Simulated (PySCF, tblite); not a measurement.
# C₆H₁₄BBr, a cluster of ions as drawn: infrared bands, interaction energy, NMR shifts and electronic excitations, part 3 of 4

tblite 0.8.0 and PySCF 2.14.0. Atoms count from 0, parts from 1.

## 6. Counterpoise and decomposition: CAM-B3LYP-D3(BJ)/def2-SVP

The job: settings as JSON, then the geometry in Å.

```
{"job": {"kind": "inter", "xc": "CAM-B3LYP", "basis": "def2-SVP", "disp": "d3bj"}, "charge": 0, "multiplicity": 1, "parts": [{"atoms": "0-16", "charge": 1, "multiplicity": 1}, {"atoms": "17-21", "charge": -1, "multiplicity": 1}]}
C     -1.032946     1.240012     0.219722
C     -0.610426     0.092360    -0.303735
C     -1.490566    -0.754174    -1.172693
C      0.742148    -0.473861    -0.082660
C      1.666060    -0.002810     1.011340
C      2.003036     0.288247    -0.409229
Br     1.908895     2.096663    -1.056829
H     -2.016842     1.619495    -0.000108
H     -1.593290     0.237586     2.102386
H     -0.412260     1.877849     0.825385
H     -1.019034    -0.914102    -2.142212
H     -2.455694    -0.280560    -1.327793
H     -1.646427    -1.729698    -0.711825
H      0.794750    -1.530316    -0.324943
H      2.258958    -0.736224     1.537606
H      1.337014     0.811790     1.637589
H      2.821066    -0.230829    -0.888788
B     -1.164002    -1.234965     4.027086
H     -2.001529    -0.889151     4.770267
H     -1.320261    -2.224379     3.418642
H     -0.070428    -0.842886     4.182101
H     -1.588225    -0.196074     2.829553
```

With the program's defaults for keys left out, this is: CAM-B3LYP-D3(BJ)/def2-SVP interaction energy, counterpoise and uncorrected, gas phase.

Standard output:

```text
part 1, own basis, geometry of the cluster
coarse grid: 63136 points
cycle   1  E = -2807.7673432406  dE =  3.162e-01  |g| = 3.744e-01  |ddm| = 4.210e+00
cycle   2  E = -2807.7967246441  dE = -2.938e-02  |g| = 3.392e-01  |ddm| = 1.344e+00
cycle   3  E = -2807.8333384374  dE = -3.661e-02  |g| = 8.857e-02  |ddm| = 5.360e-01
cycle   4  E = -2807.8352768635  dE = -1.938e-03  |g| = 4.550e-02  |ddm| = 1.317e-01
cycle   5  E = -2807.8358727148  dE = -5.959e-04  |g| = 1.288e-02  |ddm| = 6.979e-02
cycle   6  E = -2807.8359310205  dE = -5.831e-05  |g| = 3.532e-03  |ddm| = 1.947e-02
cycle   7  E = -2807.8359422105  dE = -1.119e-05  |g| = 1.704e-03  |ddm| = 1.023e-02
cycle   8  E = -2807.8359464931  dE = -4.283e-06  |g| = 6.089e-04  |ddm| = 6.981e-03
final grid: 134048 points
cycle   9  E = -2807.8359205197  dE = -9.544e-07  |g| = 4.664e-04  |ddm| = 3.600e-03
cycle  10  E = -2807.8359208069  dE = -2.872e-07  |g| = 5.101e-04  |ddm| = 1.993e-03
cycle  11  E = -2807.8359209210  dE = -1.141e-07  |g| = 1.370e-04  |ddm| = 7.322e-04
cycle  12  E = -2807.8359210041  dE = -8.305e-08  |g| = 1.105e-04  |ddm| = 1.320e-03
cycle  13  E = -2807.8359210167  dE = -1.264e-08  |g| = 2.049e-05  |ddm| = 5.962e-04
cycle  14  E = -2807.8359210169  dE = -1.874e-10  |g| = 6.443e-06  |ddm| = 4.347e-05
converged SCF energy = -2807.8359210169

part 2, own basis, geometry of the cluster
coarse grid: 3568 points
cycle   1  E = -27.1190137717  dE = -3.007e-01  |g| = 2.780e-01  |ddm| = 1.672e+00
cycle   2  E = -27.1433370706  dE = -2.432e-02  |g| = 1.748e-01  |ddm| = 7.031e-01
cycle   3  E = -27.1552292370  dE = -1.189e-02  |g| = 1.179e-02  |ddm| = 2.245e-01
cycle   4  E = -27.1552920386  dE = -6.280e-05  |g| = 3.079e-03  |ddm| = 2.092e-02
cycle   5  E = -27.1552962637  dE = -4.225e-06  |g| = 2.861e-04  |ddm| = 5.223e-03
final grid: 32696 points
cycle   6  E = -27.1621364394  dE = -6.143e-06  |g| = 4.030e-04  |ddm| = 6.499e-03
cycle   7  E = -27.1621364862  dE = -4.683e-08  |g| = 1.620e-04  |ddm| = 8.459e-04
cycle   8  E = -27.1621364956  dE = -9.412e-09  |g| = 4.978e-05  |ddm| = 2.849e-04
cycle   9  E = -27.1621364967  dE = -1.045e-09  |g| = 5.264e-06  |ddm| = 7.495e-05
cycle  10  E = -27.1621364967  dE = -1.444e-11  |g| = 8.875e-07  |ddm| = 1.652e-05
converged SCF energy = -27.1621364967

part 1, own basis, relaxed alone
coarse grid: 63136 points
cycle   1  E = -2807.9315890010  dE =  3.394e-01  |g| = 4.391e-01  |ddm| = 4.187e+00
cycle   2  E = -2807.9331067919  dE = -1.518e-03  |g| = 4.649e-01  |ddm| = 1.295e+00
cycle   3  E = -2807.9887319417  dE = -5.563e-02  |g| = 5.481e-02  |ddm| = 5.904e-01
cycle   4  E = -2807.9892594180  dE = -5.275e-04  |g| = 2.854e-02  |ddm| = 7.787e-02
cycle   5  E = -2807.9894095900  dE = -1.502e-04  |g| = 7.522e-03  |ddm| = 3.765e-02
cycle   6  E = -2807.9894258670  dE = -1.628e-05  |g| = 2.119e-03  |ddm| = 1.007e-02
cycle   7  E = -2807.9894275318  dE = -1.665e-06  |g| = 5.360e-04  |ddm| = 4.366e-03
final grid: 134048 points
cycle   8  E = -2807.9893707651  dE = -1.704e-07  |g| = 3.876e-04  |ddm| = 2.500e-03
cycle   9  E = -2807.9893707919  dE = -2.680e-08  |g| = 3.540e-04  |ddm| = 9.573e-04
cycle  10  E = -2807.9893708186  dE = -2.667e-08  |g| = 4.188e-05  |ddm| = 3.731e-04
cycle  11  E = -2807.9893708203  dE = -1.717e-09  |g| = 3.379e-05  |ddm| = 1.521e-04
cycle  12  E = -2807.9893708209  dE = -6.348e-10  |g| = 7.871e-06  |ddm| = 1.038e-04
converged SCF energy = -2807.9893708209

part 2, own basis, relaxed alone
coarse grid: 3568 points
cycle   1  E = -27.1470194966  dE = -2.731e-01  |g| = 3.173e-01  |ddm| = 1.662e+00
cycle   2  E = -27.1758929445  dE = -2.887e-02  |g| = 2.080e-01  |ddm| = 7.086e-01
cycle   3  E = -27.1923882929  dE = -1.650e-02  |g| = 5.385e-03  |ddm| = 2.311e-01
cycle   4  E = -27.1924035067  dE = -1.521e-05  |g| = 6.561e-04  |ddm| = 1.860e-02
cycle   5  E = -27.1924037682  dE = -2.615e-07  |g| = 4.574e-05  |ddm| = 2.528e-03
final grid: 32696 points
cycle   6  E = -27.1994930217  dE = -3.833e-06  |g| = 5.050e-04  |ddm| = 4.848e-03
cycle   7  E = -27.1994930908  dE = -6.911e-08  |g| = 3.171e-04  |ddm| = 9.656e-04
cycle   8  E = -27.1994931273  dE = -3.647e-08  |g| = 2.080e-05  |ddm| = 3.568e-04
cycle   9  E = -27.1994931275  dE = -2.618e-10  |g| = 2.234e-06  |ddm| = 5.047e-05
converged SCF energy = -27.1994931275

cluster
final grid: 166744 points
cycle   1  E = -2835.3385408882  dE = -2.660e-01  |g| = 2.488e-01  |ddm| = 1.467e+00
cycle   2  E = -2835.3592782358  dE = -2.074e-02  |g| = 1.603e-01  |ddm| = 7.036e-01
cycle   3  E = -2835.3688877336  dE = -9.609e-03  |g| = 3.926e-02  |ddm| = 2.516e-01
cycle   4  E = -2835.3695285329  dE = -6.408e-04  |g| = 1.498e-02  |ddm| = 9.069e-02
cycle   5  E = -2835.3696436006  dE = -1.151e-04  |g| = 5.086e-03  |ddm| = 3.789e-02
cycle   6  E = -2835.3696506334  dE = -7.033e-06  |g| = 1.545e-03  |ddm| = 9.276e-03
cycle   7  E = -2835.3696516135  dE = -9.801e-07  |g| = 4.850e-04  |ddm| = 3.023e-03
cycle   8  E = -2835.3696516807  dE = -6.712e-08  |g| = 1.389e-04  |ddm| = 8.903e-04
cycle   9  E = -2835.3696516867  dE = -6.013e-09  |g| = 4.487e-05  |ddm| = 2.334e-04
cycle  10  E = -2835.3696516873  dE = -6.576e-10  |g| = 1.714e-05  |ddm| = 9.700e-05
converged SCF energy = -2835.3696516873

part 1 in the basis of the cluster
final grid: 166744 points
cycle   1  E = -2807.8363948915  dE = -4.884e-04  |g| = 3.590e-03  |ddm| = 3.003e-01
cycle   2  E = -2807.8364023356  dE = -7.444e-06  |g| = 7.906e-04  |ddm| = 3.749e-02
cycle   3  E = -2807.8364023480  dE = -1.241e-08  |g| = 9.975e-04  |ddm| = 6.421e-03
cycle   4  E = -2807.8364026763  dE = -3.282e-07  |g| = 1.098e-04  |ddm| = 1.245e-03
cycle   5  E = -2807.8364026805  dE = -4.264e-09  |g| = 4.129e-05  |ddm| = 2.241e-04
cycle   6  E = -2807.8364026814  dE = -8.367e-10  |g| = 1.760e-05  |ddm| = 1.032e-04
converged SCF energy = -2807.8364026814

part 2 in the basis of the cluster
final grid: 166744 points
cycle   1  E = -27.1654240829  dE = -3.347e-03  |g| = 1.468e-02  |ddm| = 6.220e-01
cycle   2  E = -27.1657080116  dE = -2.839e-04  |g| = 4.221e-03  |ddm| = 1.183e-01
cycle   3  E = -27.1657426662  dE = -3.465e-05  |g| = 2.118e-03  |ddm| = 3.708e-02
cycle   4  E = -27.1657456579  dE = -2.992e-06  |g| = 3.490e-04  |ddm| = 5.904e-03
cycle   5  E = -27.1657458170  dE = -1.590e-07  |g| = 9.418e-05  |ddm| = 1.336e-03
cycle   6  E = -27.1657458246  dE = -7.602e-09  |g| = 8.728e-06  |ddm| = 3.545e-04
cycle   7  E = -27.1657458247  dE = -1.424e-10  |g| = 1.294e-06  |ddm| = 4.637e-05
converged SCF energy = -27.1657458247

Interaction energy (kcal/mol)
  counterpoise     -231.706
  uncorrected      -234.320
  dispersion part    -1.094
  deformation       119.239
  binding          -112.468

Decomposition of the uncorrected value (kcal/mol)
  electrostatic    -102.026
  Pauli              55.253
  orbital          -186.452
  dispersion         -1.094

Charge of each part in the cluster: 0.366 -0.366
```

It took 72 s on 1 thread of Intel Xeon 6975P-C, shared host; peak memory 0.78 GiB.

In short: -231.7 kcal/mol with counterpoise, basis-set superposition error 2.61.

At this geometry H8 and H21 of different parts have joined to H2 (0.85 Å), so this energy is mostly that of cutting a chemical bond between strained fragments, not an intermolecular interaction.

## 7. Nuclear shieldings: BLYP/def2-SVP in chloroform

Same as in step 6 but for these lines:

```diff
@@ -1,2 +1,2 @@
-{"job": {"kind": "inter", "xc": "CAM-B3LYP", "basis": "def2-SVP", "disp": "d3bj"}, "charge": 0, "multiplicity": 1, "parts": [{"atoms": "0-16", "charge": 1, "multiplicity": 1}, {"atoms": "17-21", "charge": -1, "multiplicity": 1}]}
+{"job": {"kind": "nmr", "xc": "BLYP", "basis": "def2-SVP", "pop": false, "solvent": "chloroform"}, "charge": 0, "multiplicity": 1, "parts": [{"atoms": "0-16", "charge": 1, "multiplicity": 1}, {"atoms": "17-21", "charge": -1, "multiplicity": 1}]}
 C     -1.032946     1.240012     0.219722
```

Method: GIAO BLYP/def2-SVP NMR shielding, non-relativistic, IEF-PCM chloroform.

Standard output:

```text
coarse grid: 78200 points
cycle   1  E = -2835.1728737051  dE = -7.306e-01  |g| = 5.635e-01  |ddm| = 4.755e+00
cycle   2  E = -2835.0952463785  dE =  7.763e-02  |g| = 7.668e-01  |ddm| = 1.701e+00
cycle   3  E = -2835.2666747033  dE = -1.714e-01  |g| = 9.638e-02  |ddm| = 1.166e+00
cycle   4  E = -2835.2692598452  dE = -2.585e-03  |g| = 4.507e-02  |ddm| = 2.231e-01
cycle   5  E = -2835.2698096650  dE = -5.498e-04  |g| = 1.545e-02  |ddm| = 6.226e-02
cycle   6  E = -2835.2698604693  dE = -5.080e-05  |g| = 7.114e-03  |ddm| = 2.310e-02
cycle   7  E = -2835.2698742850  dE = -1.382e-05  |g| = 1.623e-03  |ddm| = 8.326e-03
cycle   8  E = -2835.2698749773  dE = -6.923e-07  |g| = 3.469e-04  |ddm| = 1.912e-03
final grid: 166744 points
cycle   9  E = -2835.2698580123  dE = -6.644e-08  |g| = 6.719e-04  |ddm| = 4.947e-03
cycle  10  E = -2835.2698576088  dE =  4.035e-07  |g| = 1.403e-03  |ddm| = 2.080e-03
cycle  11  E = -2835.2698581314  dE = -5.226e-07  |g| = 1.455e-04  |ddm| = 1.434e-03
cycle  12  E = -2835.2698581371  dE = -5.749e-09  |g| = 3.190e-05  |ddm| = 1.717e-04
cycle  13  E = -2835.2698581374  dE = -2.492e-10  |g| = 8.443e-06  |ddm| = 4.271e-05
converged SCF energy = -2835.2698581374

GIAO shielding tensors (ppm)
atom      isotropic    diamagn.    paramagn.     s11        s22        s33       span
  0 C       84.392     258.140    -173.748     -2.606     90.351    165.431    168.037
  1 C       37.767     249.419    -211.652    -61.398     11.560    163.139    224.537
  2 C      160.467     249.777     -89.310    141.157    151.492    188.753     47.597
  3 C      161.229     250.181     -88.952    128.658    153.953    201.076     72.418
  4 C      169.352     255.867     -86.515    141.341    169.538    197.179     55.838
  5 C      144.497     254.145    -109.648    102.558    135.620    195.314     92.756
  6 Br    2273.509    3121.697    -848.187   1854.017   2018.664   2947.846   1093.829
  7 H       26.747      32.600      -5.853     24.969     26.177     29.095      4.127
  8 H       21.955      26.930      -4.974     16.375     18.400     31.091     14.716
  9 H       27.310      36.252      -8.943     23.054     26.459     32.417      9.362
 10 H       29.688      30.633      -0.945     25.814     29.022     34.227      8.412
 11 H       30.037      30.423      -0.386     26.347     28.684     35.079      8.732
 12 H       29.661      31.472      -1.811     26.343     28.140     34.499      8.156
 13 H       29.980      34.326      -4.346     23.386     28.905     37.650     14.264
 14 H       30.366      31.285      -0.919     25.181     26.208     39.710     14.529
 15 H       31.025      35.647      -4.622     26.444     30.480     36.152      9.708
 16 H       28.305      30.475      -2.169     20.099     27.207     37.611     17.512
 17 B       69.075     196.342    -127.267     24.600     26.617    156.008    131.408
 18 H       26.075      30.242      -4.168     21.229     26.023     30.972      9.743
 19 H       26.159      32.164      -6.005     20.162     26.366     31.948     11.787
 20 H       26.217      32.111      -5.895     20.458     26.087     32.106     11.648
 21 H       31.133      33.305      -2.171     28.485     29.474     35.441      6.956

== part 1 alone, relaxed ==
coarse grid: 63136 points
cycle   1  E = -2807.9086923454  dE = -2.739e-01  |g| = 4.909e-01  |ddm| = 4.392e+00
cycle   2  E = -2807.8411471889  dE =  6.755e-02  |g| = 7.071e-01  |ddm| = 1.151e+00
cycle   3  E = -2807.9625720950  dE = -1.214e-01  |g| = 1.268e-01  |ddm| = 6.833e-01
cycle   4  E = -2807.9658758527  dE = -3.304e-03  |g| = 5.668e-02  |ddm| = 2.020e-01
cycle   5  E = -2807.9668083420  dE = -9.325e-04  |g| = 1.598e-02  |ddm| = 8.922e-02
cycle   6  E = -2807.9668659951  dE = -5.765e-05  |g| = 6.993e-03  |ddm| = 2.314e-02
cycle   7  E = -2807.9668789905  dE = -1.300e-05  |g| = 1.137e-03  |ddm| = 9.658e-03
cycle   8  E = -2807.9668793146  dE = -3.241e-07  |g| = 3.313e-04  |ddm| = 2.091e-03
final grid: 134048 points
cycle   9  E = -2807.9667998632  dE = -9.928e-08  |g| = 5.371e-04  |ddm| = 4.825e-03
cycle  10  E = -2807.9667996813  dE =  1.819e-07  |g| = 9.721e-04  |ddm| = 1.892e-03
cycle  11  E = -2807.9667999372  dE = -2.559e-07  |g| = 7.137e-05  |ddm| = 1.274e-03
cycle  12  E = -2807.9667999385  dE = -1.271e-09  |g| = 1.932e-05  |ddm| = 9.475e-05
cycle  13  E = -2807.9667999386  dE = -8.777e-11  |g| = 6.845e-06  |ddm| = 2.718e-05
converged SCF energy = -2807.9667999386

GIAO shielding tensors (ppm)
atom      isotropic    diamagn.    paramagn.     s11        s22        s33       span
  0 C      151.000     253.560    -102.561    124.084    159.375    169.539     45.456
  1 C      -84.696     253.825    -338.522   -229.006   -186.088    161.005    390.012
  2 C      144.547     250.133    -105.586    117.816    141.850    173.977     56.161
  3 C      128.917     255.826    -126.909     71.723    149.931    165.097     93.374
  4 C      132.658     254.550    -121.892    119.289    124.193    154.493     35.205
  5 C      106.248     253.057    -146.808     66.322    111.891    140.531     74.209
  6 Br    1902.432    3121.492   -1219.059   1521.929   1763.143   2422.225    900.297
  7 H       27.947      29.197      -1.250     24.214     27.520     32.109      7.895
  8 H       29.399      32.657      -3.257     24.275     29.123     34.800     10.525
  9 H       28.666      30.110      -1.444     22.981     29.800     33.217     10.236
 10 H       28.302      30.678      -2.376     24.671     28.427     31.807      7.136
 11 H       28.343      28.475      -0.132     24.868     27.969     32.192      7.323
 12 H       28.091      27.412       0.679     24.917     26.375     32.981      8.064
 13 H       27.554      33.760      -6.207     21.422     27.163     34.076     12.654
 14 H       27.999      28.508      -0.509     23.924     24.679     35.392     11.467
 15 H       28.993      32.959      -3.966     24.869     27.920     34.189      9.320
 16 H       26.028      28.824      -2.796     18.695     25.603     33.787     15.092

== part 2 alone, relaxed ==
coarse grid: 3568 points
cycle   1  E = -27.1649370554  dE = -2.913e-01  |g| = 4.641e-01  |ddm| = 1.773e+00
cycle   2  E = -27.1197381683  dE =  4.520e-02  |g| = 5.754e-01  |ddm| = 1.380e+00
cycle   3  E = -27.2613892642  dE = -1.417e-01  |g| = 6.048e-03  |ddm| = 7.533e-01
cycle   4  E = -27.2614074971  dE = -1.823e-05  |g| = 8.242e-04  |ddm| = 1.642e-02
cycle   5  E = -27.2614077045  dE = -2.074e-07  |g| = 1.272e-04  |ddm| = 1.662e-03
final grid: 32696 points
cycle   6  E = -27.2703189978  dE = -8.999e-06  |g| = 8.019e-04  |ddm| = 8.443e-03
cycle   7  E = -27.2703190490  dE = -5.123e-08  |g| = 8.148e-04  |ddm| = 2.227e-03
cycle   8  E = -27.2703193196  dE = -2.706e-07  |g| = 1.416e-04  |ddm| = 1.130e-03
cycle   9  E = -27.2703193266  dE = -6.979e-09  |g| = 7.125e-06  |ddm| = 1.641e-04
cycle  10  E = -27.2703193266  dE = -1.900e-11  |g| = 1.926e-06  |ddm| = 1.319e-05
converged SCF energy = -27.2703193266

GIAO shielding tensors (ppm)
atom      isotropic    diamagn.    paramagn.     s11        s22        s33       span
  0 B      159.168     191.403     -32.235    159.154    159.165    159.184      0.030
  1 H       32.310      31.288       1.022     31.159     31.160     34.610      3.451
  2 H       32.311      31.290       1.022     31.161     31.162     34.610      3.449
  3 H       32.309      31.287       1.022     31.159     31.159     34.609      3.450
  4 H       32.306      31.283       1.023     31.155     31.157     34.607      3.451
```

Run time: 46 s. Hardware: 1 thread of Intel Xeon 6975P-C, shared host; peak memory 0.94 GiB.

In short: σ C1 37.8, C0 84.4, C5 144.5, C2 160.5, H8 21.96, H18 26.07 ppm.

(Continued in part 4 of 4.)
